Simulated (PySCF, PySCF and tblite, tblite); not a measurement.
# C7H12O: conformers and averaged spectra, part 3 of 4

PySCF and tblite. Atoms count from 0. The steps go on from the part before.

## (14) Shieldings, conformer 4: PBE0/pcSseg-1

What the job is given:

```
{"job": {"xc": "PBE0", "basis": "pcSseg-1", "kind": "nmr", "pop": false}, "charge": 0, "multiplicity": 1}
C      2.682972    -0.290061     0.850034
C      1.355415    -0.219566     0.741911
C      0.617866     0.080571    -0.531475
C     -0.208990     1.374569    -0.431509
C     -1.470879     1.176286     0.394599
O     -2.257960     0.124905    -0.101426
C     -1.577732    -1.103081    -0.083330
C     -0.322738    -1.065615    -0.942476
H      3.334606    -0.127954    -0.015667
H      3.169971    -0.511404     1.803673
H      0.750440    -0.390383     1.641261
H      1.374731     0.211109    -1.322645
H      0.398850     2.189727    -0.007006
H     -0.507661     1.682824    -1.447660
H     -2.097925     2.080028     0.369355
H     -1.212519     0.989830     1.458594
H     -2.282209    -1.860719    -0.458023
H     -1.324813    -1.383637     0.961146
H      0.201654    -2.033411    -0.891021
H     -0.628225    -0.913340    -1.991375
```

Log:

```text
coarse grid: 16128 points
cycle   1  E = -348.5677630537  dE =  9.649e-01  |g| = 5.879e-01  |ddm| = 3.869e+00
cycle   2  E = -348.5221559781  dE =  4.561e-02  |g| = 7.882e-01  |ddm| = 1.281e+00
cycle   3  E = -348.6401622274  dE = -1.180e-01  |g| = 9.647e-02  |ddm| = 8.247e-01
cycle   4  E = -348.6417570272  dE = -1.595e-03  |g| = 3.208e-02  |ddm| = 9.384e-02
cycle   5  E = -348.6419920496  dE = -2.350e-04  |g| = 7.033e-03  |ddm| = 3.373e-02
cycle   6  E = -348.6420007401  dE = -8.691e-06  |g| = 2.638e-03  |ddm| = 9.365e-03
final grid: 154128 points
cycle   7  E = -348.7039141516  dE = -5.938e-05  |g| = 1.400e-02  |ddm| = 5.448e-02
cycle   8  E = -348.7038652047  dE =  4.895e-05  |g| = 2.086e-02  |ddm| = 2.705e-02
cycle   9  E = -348.7039556060  dE = -9.040e-05  |g| = 2.148e-03  |ddm| = 1.714e-02
cycle  10  E = -348.7039567244  dE = -1.118e-06  |g| = 4.117e-04  |ddm| = 2.039e-03
cycle  11  E = -348.7039567581  dE = -3.364e-08  |g| = 1.851e-04  |ddm| = 4.218e-04
cycle  12  E = -348.7039567655  dE = -7.367e-09  |g| = 4.639e-05  |ddm| = 1.925e-04
cycle  13  E = -348.7039567659  dE = -4.251e-10  |g| = 9.894e-06  |ddm| = 5.452e-05
converged SCF energy = -348.7039567659

GIAO shielding tensors (ppm)
atom      isotropic    diamagn.    paramagn.     s11        s22        s33       span
  0 C       62.713     252.952    -190.239    -47.910     83.395    152.654    200.564
  1 C       34.832     257.300    -222.467    -98.119     37.632    164.984    263.103
  2 C      144.687     245.260    -100.573    131.162    139.264    163.634     32.472
  3 C      150.336     248.199     -97.863    142.109    152.229    156.672     14.563
  4 C      119.908     245.486    -125.577     93.230    101.898    164.596     71.366
  5 O      288.520     394.413    -105.893    232.610    295.526    337.423    104.813
  6 C      119.908     245.470    -125.562     93.209    101.904    164.612     71.403
  7 C      150.560     248.181     -97.622    142.483    152.468    156.728     14.245
  8 H       25.911      30.690      -4.779     22.451     25.091     30.192      7.741
  9 H       25.960      28.692      -2.732     23.098     24.638     30.144      7.046
 10 H       24.483      32.285      -7.802     21.142     22.761     29.546      8.404
 11 H       29.077      33.534      -4.457     25.977     27.156     34.099      8.122
 12 H       30.201      30.863      -0.662     26.349     28.680     35.574      9.224
 13 H       29.403      30.830      -1.427     25.558     27.608     35.045      9.487
 14 H       27.618      28.171      -0.553     23.074     26.496     33.284     10.210
 15 H       27.743      30.090      -2.347     23.685     27.234     32.308      8.623
 16 H       27.613      28.160      -0.547     23.076     26.487     33.275     10.199
 17 H       27.736      30.083      -2.347     23.672     27.224     32.312      8.640
 18 H       30.200      30.837      -0.638     26.349     28.656     35.594      9.244
 19 H       29.407      30.818      -1.411     25.547     27.619     35.056      9.509
```

It took 25 s on 1 thread of Arm Neoverse V2, shared host; peak memory 1.1 GiB.

In short: HOMO -7.18 eV, LUMO 0.24 eV; dipole 1.13 D.

## (15) Single-point energy, conformer 4: PBE0/def2-TZVP

The job, as its differences from that of step 14:

```diff
@@ -1,2 +1,2 @@
-{"job": {"xc": "PBE0", "basis": "pcSseg-1", "kind": "nmr", "pop": false}, "charge": 0, "multiplicity": 1}
+{"job": {"xc": "PBE0", "basis": "def2-TZVP", "kind": "sp"}, "charge": 0, "multiplicity": 1}
 C      2.682972    -0.290061     0.850034
```

Log:

```text
coarse grid: 16128 points
cycle   1  E = -348.8053343191  dE =  9.520e-01  |g| = 6.163e-01  |ddm| = 3.203e+00
cycle   2  E = -348.7425915407  dE =  6.274e-02  |g| = 8.605e-01  |ddm| = 1.691e+00
cycle   3  E = -348.8839836811  dE = -1.414e-01  |g| = 1.085e-01  |ddm| = 1.220e+00
cycle   4  E = -348.8859536870  dE = -1.970e-03  |g| = 3.893e-02  |ddm| = 1.124e-01
cycle   5  E = -348.8862946069  dE = -3.409e-04  |g| = 8.165e-03  |ddm| = 4.019e-02
cycle   6  E = -348.8863072202  dE = -1.261e-05  |g| = 2.407e-03  |ddm| = 9.831e-03
cycle   7  E = -348.8863085331  dE = -1.313e-06  |g| = 7.029e-04  |ddm| = 2.299e-03
final grid: 154128 points
cycle   8  E = -348.8713745061  dE = -1.448e-04  |g| = 1.201e-02  |ddm| = 2.273e-01
cycle   9  E = -348.8713522560  dE =  2.225e-05  |g| = 1.640e-02  |ddm| = 2.596e-02
cycle  10  E = -348.8714033640  dE = -5.111e-05  |g| = 1.823e-03  |ddm| = 1.178e-02
cycle  11  E = -348.8714039898  dE = -6.258e-07  |g| = 5.022e-04  |ddm| = 2.364e-03
cycle  12  E = -348.8714040422  dE = -5.240e-08  |g| = 1.712e-04  |ddm| = 7.238e-04
cycle  13  E = -348.8714040479  dE = -5.759e-09  |g| = 7.384e-05  |ddm| = 2.047e-04
cycle  14  E = -348.8714040493  dE = -1.339e-09  |g| = 1.199e-05  |ddm| = 7.038e-05
cycle  15  E = -348.8714040493  dE = -2.910e-11  |g| = 3.682e-06  |ddm| = 1.764e-05
converged SCF energy = -348.8714040493
```

It took 31 s on 1 thread of Arm Neoverse V2, shared host; peak memory 1.2 GiB.

Key values: HOMO -7.19 eV, LUMO 0.18 eV; dipole 1.03 D.

## (16) Couplings, conformer 1: B3LYP/pcSseg-1+pcJ-1

What the job is given:

```
{"job": {"xc": "B3LYP", "basis": {"default": "pcSseg-1", "H": "pcJ-1"}, "nuclei": ["H", "F", "P", "Si", "B"], "kind": "j"}, "charge": 0, "multiplicity": 1}
C      2.994933    -0.129486     0.311096
C      1.877546    -0.141678    -0.416351
C      0.488329    -0.009878     0.124895
C     -0.362327    -1.251404    -0.167955
C     -1.793923    -1.045949     0.301701
O     -2.374721     0.096055    -0.268842
C     -1.673592     1.268725     0.049199
C     -0.233400     1.220900    -0.436479
H      2.963460    -0.015962     1.400144
H      3.980911    -0.232155    -0.149912
H      1.950671    -0.257925    -1.506763
H      0.554445     0.105630     1.223283
H     -0.366830    -1.442303    -1.255365
H      0.073803    -2.139915     0.316558
H     -1.813726    -0.970241     1.410420
H     -2.428620    -1.899098     0.018797
H     -1.689324     1.436208     1.147838
H     -2.220056     2.101611    -0.418250
H     -0.229413     1.174658    -1.539429
H      0.296685     2.142882    -0.147620
```

Log:

```text
coarse grid: 16128 points
cycle   1  E = -348.9738740202  dE =  8.910e-01  |g| = 6.721e-01  |ddm| = 3.491e+00
cycle   2  E = -348.8799987249  dE =  9.388e-02  |g| = 9.814e-01  |ddm| = 1.630e+00
cycle   3  E = -349.0671998575  dE = -1.872e-01  |g| = 1.278e-01  |ddm| = 1.138e+00
cycle   4  E = -349.0700707447  dE = -2.871e-03  |g| = 4.090e-02  |ddm| = 1.262e-01
cycle   5  E = -349.0704490823  dE = -3.783e-04  |g| = 9.685e-03  |ddm| = 4.032e-02
cycle   6  E = -349.0704657149  dE = -1.663e-05  |g| = 3.792e-03  |ddm| = 1.075e-02
cycle   7  E = -349.0704691161  dE = -3.401e-06  |g| = 7.958e-04  |ddm| = 3.339e-03
final grid: 154128 points
cycle   8  E = -349.1479411837  dE = -6.197e-05  |g| = 7.716e-03  |ddm| = 3.583e-02
cycle   9  E = -349.1479268925  dE =  1.429e-05  |g| = 1.121e-02  |ddm| = 1.469e-02
cycle  10  E = -349.1479545973  dE = -2.770e-05  |g| = 1.527e-03  |ddm| = 9.380e-03
cycle  11  E = -349.1479551294  dE = -5.321e-07  |g| = 3.219e-04  |ddm| = 1.448e-03
cycle  12  E = -349.1479551488  dE = -1.939e-08  |g| = 1.584e-04  |ddm| = 3.377e-04
cycle  13  E = -349.1479551543  dE = -5.470e-09  |g| = 3.909e-05  |ddm| = 1.530e-04
cycle  14  E = -349.1479551546  dE = -3.112e-10  |g| = 9.104e-06  |ddm| = 4.126e-05
converged SCF energy = -349.1479551546

Indirect spin-spin couplings (Hz)
  i      j    bonds     total        FC       PSO       DSO        SD
  8 H    9 H    2      2.101     2.242     3.261    -3.402         -
  8 H   10 H    3     17.571    18.468     2.210    -3.108         -
  8 H   11 H    4     -0.367    -0.597    -1.669     1.899         -
  8 H   15 H    6     -0.151    -0.035     0.620    -0.736         -
  9 H   10 H    3     11.152    11.598     0.056    -0.501         -
  9 H   11 H    4     -0.359    -0.035     1.145    -1.470         -
 10 H   11 H    3     10.402    10.813     2.174    -2.586         -
 10 H   13 H    4     -0.289    -0.213     0.376    -0.451         -
 10 H   19 H    4     -0.286    -0.213     0.363    -0.436         -
 11 H   12 H    3     12.548    12.882     2.121    -2.455         -
 11 H   13 H    3      4.337     4.298    -0.155     0.194         -
 11 H   15 H    4     -0.556    -0.329     1.192    -1.420         -
 11 H   17 H    4     -0.561    -0.333     1.193    -1.421         -
 11 H   18 H    3     12.528    12.862     2.121    -2.455         -
 11 H   19 H    3      4.340     4.302    -0.156     0.194         -
 12 H   13 H    2    -14.590   -14.636     1.738    -1.692         -
 12 H   14 H    3     13.112    13.511     2.155    -2.554         -
 12 H   15 H    3      5.254     5.275    -0.039     0.018         -
 12 H   16 H    5     -0.313    -0.038     1.336    -1.610         -
 12 H   19 H    4     -0.596    -0.388     1.294    -1.502         -
 13 H   14 H    3      2.398     2.385    -0.021     0.033         -
 13 H   15 H    3      1.829     1.895     0.238    -0.304         -
 13 H   16 H    5     -0.227    -0.040     0.873    -1.060         -
 13 H   17 H    5      0.496     0.789     1.544    -1.838         -
 13 H   18 H    4     -0.596    -0.388     1.294    -1.502         -
 13 H   19 H    4      1.810     2.034     1.517    -1.742         -
 14 H   15 H    2    -13.042   -12.940     1.667    -1.768         -
 14 H   16 H    4      0.300     0.049    -1.536     1.787         -
 14 H   17 H    4     -0.753    -0.446     1.447    -1.755         -
 14 H   18 H    5     -0.313    -0.038     1.335    -1.610         -
 14 H   19 H    5     -0.227    -0.040     0.870    -1.058         -
 15 H   16 H    4     -0.754    -0.447     1.447    -1.754         -
 15 H   17 H    4      0.163     0.458     1.737    -2.032         -
 15 H   19 H    5      0.499     0.793     1.544    -1.838         -
 16 H   17 H    2    -13.055   -12.954     1.667    -1.768         -
 16 H   18 H    3     13.119    13.517     2.155    -2.554         -
 16 H   19 H    3      2.415     2.403    -0.024     0.037         -
 17 H   18 H    3      5.275     5.296    -0.041     0.021         -
 17 H   19 H    3      1.819     1.886     0.239    -0.305         -
 18 H   19 H    2    -14.585   -14.631     1.739    -1.694         -
```

Wall time 55 s (1 thread of Arm Neoverse V2, shared host); peak memory 1.2 GiB.

Key values: HOMO -7.01 eV, LUMO 0.10 eV; dipole 1.08 D.

## (17) Couplings, conformer 2: B3LYP/pcSseg-1+pcJ-1

What the job is given:

```
{"job": {"xc": "B3LYP", "basis": {"default": "pcSseg-1", "H": "pcJ-1"}, "nuclei": ["H", "F", "P", "Si", "B"], "kind": "j"}, "charge": 0, "multiplicity": 1}
C     -2.822720    -0.301898    -0.228489
C     -1.897081     0.435039     0.387347
C     -0.426285     0.154097     0.462779
C      0.395150     1.322060    -0.099323
C      1.882737     1.015258    -0.023392
O      2.203455    -0.183718    -0.675769
C      1.534555    -1.286245    -0.124041
C      0.023433    -1.137255    -0.212689
H     -2.575808    -1.228559    -0.754287
H     -3.873928    -0.002063    -0.227835
H     -2.212954     1.356945     0.893478
H     -0.169748     0.075128     1.539730
H      0.111969     1.486890    -1.152648
H      0.175075     2.254301     0.447358
H      2.196606     0.965487     1.041956
H      2.474900     1.807616    -0.505316
H      1.833960    -1.421073     0.938008
H      1.876736    -2.173343    -0.677552
H     -0.267747    -1.115782    -1.276849
H     -0.467450    -2.012204     0.244496
```

Log:

```text
coarse grid: 16128 points
cycle   1  E = -348.9701058685  dE =  9.038e-01  |g| = 6.769e-01  |ddm| = 3.516e+00
cycle   2  E = -348.8697781367  dE =  1.003e-01  |g| = 9.989e-01  |ddm| = 1.668e+00
cycle   3  E = -349.0650571105  dE = -1.953e-01  |g| = 1.245e-01  |ddm| = 1.167e+00
cycle   4  E = -349.0677199522  dE = -2.663e-03  |g| = 4.316e-02  |ddm| = 1.272e-01
cycle   5  E = -349.0681371177  dE = -4.172e-04  |g| = 1.017e-02  |ddm| = 4.499e-02
cycle   6  E = -349.0681568119  dE = -1.969e-05  |g| = 3.260e-03  |ddm| = 1.241e-02
cycle   7  E = -349.0681593466  dE = -2.535e-06  |g| = 7.164e-04  |ddm| = 3.127e-03
final grid: 154128 points
cycle   8  E = -349.1466062622  dE = -6.267e-05  |g| = 7.493e-03  |ddm| = 3.371e-02
cycle   9  E = -349.1465961883  dE =  1.007e-05  |g| = 1.030e-02  |ddm| = 1.315e-02
cycle  10  E = -349.1466190533  dE = -2.286e-05  |g| = 1.129e-03  |ddm| = 7.853e-03
cycle  11  E = -349.1466192900  dE = -2.368e-07  |g| = 2.976e-04  |ddm| = 1.280e-03
cycle  12  E = -349.1466193064  dE = -1.633e-08  |g| = 7.868e-05  |ddm| = 3.319e-04
cycle  13  E = -349.1466193076  dE = -1.181e-09  |g| = 2.717e-05  |ddm| = 9.672e-05
cycle  14  E = -349.1466193077  dE = -1.726e-10  |g| = 2.671e-06  |ddm| = 2.464e-05
converged SCF energy = -349.1466193077

Indirect spin-spin couplings (Hz)
  i      j    bonds     total        FC       PSO       DSO        SD
  8 H    9 H    2      1.405     1.513     3.178    -3.287         -
  8 H   10 H    3     18.349    19.245     2.188    -3.084         -
  8 H   11 H    4     -3.094    -2.866     0.863    -1.091         -
  8 H   15 H    6     -0.152    -0.012     0.718    -0.859         -
  9 H   10 H    3     11.958    12.406     0.021    -0.470         -
  9 H   11 H    4     -3.068    -2.805     1.173    -1.436         -
 10 H   11 H    3      4.446     4.435     0.104    -0.093         -
 10 H   12 H    4     -0.236    -0.202     0.168    -0.202         -
 10 H   17 H    5      0.577     0.761     1.121    -1.305         -
 10 H   18 H    4     -0.809    -0.552     1.178    -1.436         -
 10 H   19 H    4     -0.797    -0.544     1.165    -1.418         -
 11 H   12 H    3     13.181    13.510     2.146    -2.475         -
 11 H   13 H    3      4.024     3.974    -0.114     0.165         -
 11 H   15 H    4     -0.461    -0.231     1.209    -1.438         -
 11 H   17 H    4     -0.494    -0.261     1.204    -1.437         -
 11 H   18 H    3     12.368    12.699     2.134    -2.465         -
 11 H   19 H    3      3.690     3.671    -0.137     0.157         -
 12 H   13 H    2    -14.529   -14.574     1.741    -1.696         -
 12 H   14 H    3     13.091    13.488     2.158    -2.555         -
 12 H   15 H    3      5.084     5.107    -0.029     0.006         -
 12 H   16 H    5     -0.313    -0.038     1.335    -1.610         -
 12 H   19 H    4     -0.584    -0.376     1.283    -1.491         -
 13 H   14 H    3      2.460     2.440    -0.027     0.046         -
 13 H   15 H    3      1.860     1.924     0.234    -0.298         -
 13 H   16 H    5     -0.223    -0.038     0.869    -1.053         -
 13 H   17 H    5      0.396     0.692     1.545    -1.840         -
 13 H   18 H    4     -0.553    -0.335     1.266    -1.484         -
 13 H   19 H    4      1.971     2.201     1.508    -1.737         -
 14 H   15 H    2    -12.905   -12.803     1.670    -1.773         -
 14 H   16 H    4      0.282     0.029    -1.556     1.809         -
 14 H   17 H    4     -0.746    -0.438     1.440    -1.748         -
 14 H   18 H    5     -0.317    -0.043     1.316    -1.591         -
 14 H   19 H    5     -0.231    -0.044     0.864    -1.051         -
 15 H   16 H    4     -0.745    -0.437     1.445    -1.753         -
 15 H   17 H    4      0.243     0.539     1.736    -2.032         -
 15 H   19 H    5      0.424     0.716     1.535    -1.828         -
 16 H   17 H    2    -12.940   -12.840     1.659    -1.760         -
 16 H   18 H    3     13.160    13.550     2.136    -2.527         -
 16 H   19 H    3      2.341     2.322    -0.042     0.062         -
 17 H   18 H    3      5.225     5.236    -0.070     0.058         -
 17 H   19 H    3      1.989     2.041     0.193    -0.245         -
 18 H   19 H    2    -14.264   -14.341     1.674    -1.598         -
```

It took 55 s on 1 thread of Arm Neoverse V2, shared host; peak memory 1.1 GiB.

This run: HOMO -6.97 eV, LUMO 0.15 eV; dipole 1.21 D.

## (18) Couplings, conformer 3: B3LYP/pcSseg-1+pcJ-1

What the job is given:

```
{"job": {"xc": "B3LYP", "basis": {"default": "pcSseg-1", "H": "pcJ-1"}, "nuclei": ["H", "F", "P", "Si", "B"], "kind": "j"}, "charge": 0, "multiplicity": 1}
C      0.263152     2.171278     1.076568
C      0.005309     0.909320     1.423752
C      0.525378    -0.353297     0.789391
C      1.277769    -0.159009    -0.529996
C      0.325867     0.113675    -1.687920
O     -0.653811    -0.885837    -1.804116
C     -1.443355    -0.991063    -0.648351
C     -0.606687    -1.369192     0.563051
H      0.897963     2.428365     0.223923
H     -0.154671     3.006729     1.644137
H     -0.642669     0.738995     2.294346
H      1.222318    -0.794399     1.526698
H      2.023785     0.648000    -0.449980
H      1.835480    -1.083356    -0.753387
H      0.873133     0.131509    -2.642467
H     -0.158580     1.102835    -1.563075
H     -2.206125    -1.757157    -0.853832
H     -1.973393    -0.033776    -0.457956
H     -1.247101    -1.447029     1.457527
H     -0.168909    -2.365912     0.388652
```

Log:

```text
coarse grid: 16128 points
cycle   1  E = -348.9675378278  dE =  8.924e-01  |g| = 6.758e-01  |ddm| = 3.482e+00
cycle   2  E = -348.8724721371  dE =  9.507e-02  |g| = 9.860e-01  |ddm| = 1.661e+00
cycle   3  E = -349.0622823985  dE = -1.898e-01  |g| = 1.202e-01  |ddm| = 1.157e+00
cycle   4  E = -349.0647011849  dE = -2.419e-03  |g| = 4.354e-02  |ddm| = 1.219e-01
cycle   5  E = -349.0651215042  dE = -4.203e-04  |g| = 1.033e-02  |ddm| = 4.512e-02
cycle   6  E = -349.0651418459  dE = -2.034e-05  |g| = 2.818e-03  |ddm| = 1.205e-02
cycle   7  E = -349.0651437705  dE = -1.925e-06  |g| = 3.757e-04  |ddm| = 2.689e-03
final grid: 154128 points
cycle   8  E = -349.1432250892  dE = -6.630e-05  |g| = 7.422e-03  |ddm| = 4.064e-02
cycle   9  E = -349.1432142428  dE =  1.085e-05  |g| = 1.037e-02  |ddm| = 1.352e-02
cycle  10  E = -349.1432376545  dE = -2.341e-05  |g| = 1.184e-03  |ddm| = 8.370e-03
cycle  11  E = -349.1432379187  dE = -2.643e-07  |g| = 3.632e-04  |ddm| = 1.324e-03
cycle  12  E = -349.1432379447  dE = -2.598e-08  |g| = 1.183e-04  |ddm| = 3.920e-04
cycle  13  E = -349.1432379477  dE = -2.960e-09  |g| = 5.257e-05  |ddm| = 1.357e-04
cycle  14  E = -349.1432379483  dE = -6.460e-10  |g| = 8.159e-06  |ddm| = 4.756e-05
converged SCF energy = -349.1432379483

Indirect spin-spin couplings (Hz)
  i      j    bonds     total        FC       PSO       DSO        SD
  8 H    9 H    2      1.288     1.369     3.107    -3.187         -
  8 H   10 H    3     18.661    19.543     2.126    -3.008         -
  8 H   11 H    4     -3.817    -3.609     0.697    -0.904         -
  8 H   13 H    5     -0.177    -0.061     0.770    -0.885         -
  8 H   15 H    6      0.277    -0.130    -2.093     2.499         -
  8 H   16 H    6     -0.181     0.008     0.882    -1.071         -
  8 H   18 H    5     -0.214    -0.002     0.929    -1.141         -
  9 H   10 H    3     12.233    12.673    -0.071    -0.370         -
  9 H   11 H    4     -3.913    -3.649     1.154    -1.418         -
  9 H   12 H    5     -0.184    -0.016     0.708    -0.877         -
  9 H   13 H    5     -0.351    -0.099     1.217    -1.469         -
  9 H   14 H    6     -0.173    -0.005     0.840    -1.009         -
  9 H   19 H    5      0.361     0.564     1.101    -1.305         -
 10 H   11 H    3      3.597     3.625     0.313    -0.342         -
 10 H   12 H    4     -0.666    -0.389     1.243    -1.520         -
 10 H   13 H    4      1.028     1.243     1.432    -1.648         -
 10 H   19 H    4     -0.246    -0.099     1.035    -1.182         -
 11 H   12 H    3      2.204     2.275     0.244    -0.314         -
 11 H   13 H    3      6.136     6.060    -0.418     0.494         -
 11 H   14 H    4      0.544     0.752     1.416    -1.624         -
 11 H   15 H    4     -1.017    -0.783     1.371    -1.604         -
 11 H   16 H    4      0.816     1.021     1.439    -1.643         -
 11 H   17 H    4     -0.938    -0.719     1.370    -1.590         -
 11 H   18 H    3      2.340     2.385     0.264    -0.309         -
 11 H   19 H    3      6.708     6.637    -0.381     0.452         -
 12 H   13 H    2    -15.480   -15.537     1.708    -1.651         -
 12 H   14 H    3      1.786     1.828     0.177    -0.219         -
 12 H   15 H    3      2.442     2.422    -0.110     0.130         -
 12 H   16 H    5      0.595     0.889     1.544    -1.838         -
 12 H   17 H    5     -0.244    -0.045     0.874    -1.073         -
 12 H   18 H    4      2.113     2.350     1.516    -1.753         -
 12 H   19 H    4     -0.389    -0.184     1.259    -1.465         -
 13 H   14 H    3      5.714     5.724    -0.095     0.085         -
 13 H   15 H    3     14.057    14.449     2.121    -2.512         -
 13 H   17 H    5     -0.316    -0.031     1.319    -1.603         -
 13 H   18 H    4     -0.350    -0.142     1.271    -1.479         -
 14 H   15 H    2    -12.996   -12.928     1.591    -1.659         -
 14 H   17 H    4     -0.739    -0.438     1.409    -1.709         -
 14 H   18 H    5      0.478     0.775     1.547    -1.844         -
 15 H   16 H    4     -0.706    -0.410     1.371    -1.667         -
 15 H   17 H    4      0.399     0.124    -1.734     2.009         -
 15 H   18 H    5     -0.254    -0.046     0.901    -1.109         -
 15 H   19 H    5     -0.325    -0.037     1.317    -1.605         -
 16 H   17 H    2    -12.979   -12.900     1.618    -1.697         -
 16 H   18 H    3      1.945     1.998     0.189    -0.241         -
 16 H   19 H    3      5.138     5.165    -0.009    -0.017         -
 17 H   18 H    3      2.281     2.263    -0.043     0.060         -
 17 H   19 H    3     13.913    14.312     2.154    -2.553         -
 18 H   19 H    2    -14.735   -14.767     1.788    -1.756         -
```

It took 56 s on 1 thread of Arm Neoverse V2, shared host; peak memory 1.2 GiB.

Key values: HOMO -6.72 eV, LUMO -0.02 eV; dipole 1.33 D.

(Continued in part 4 of 4.)
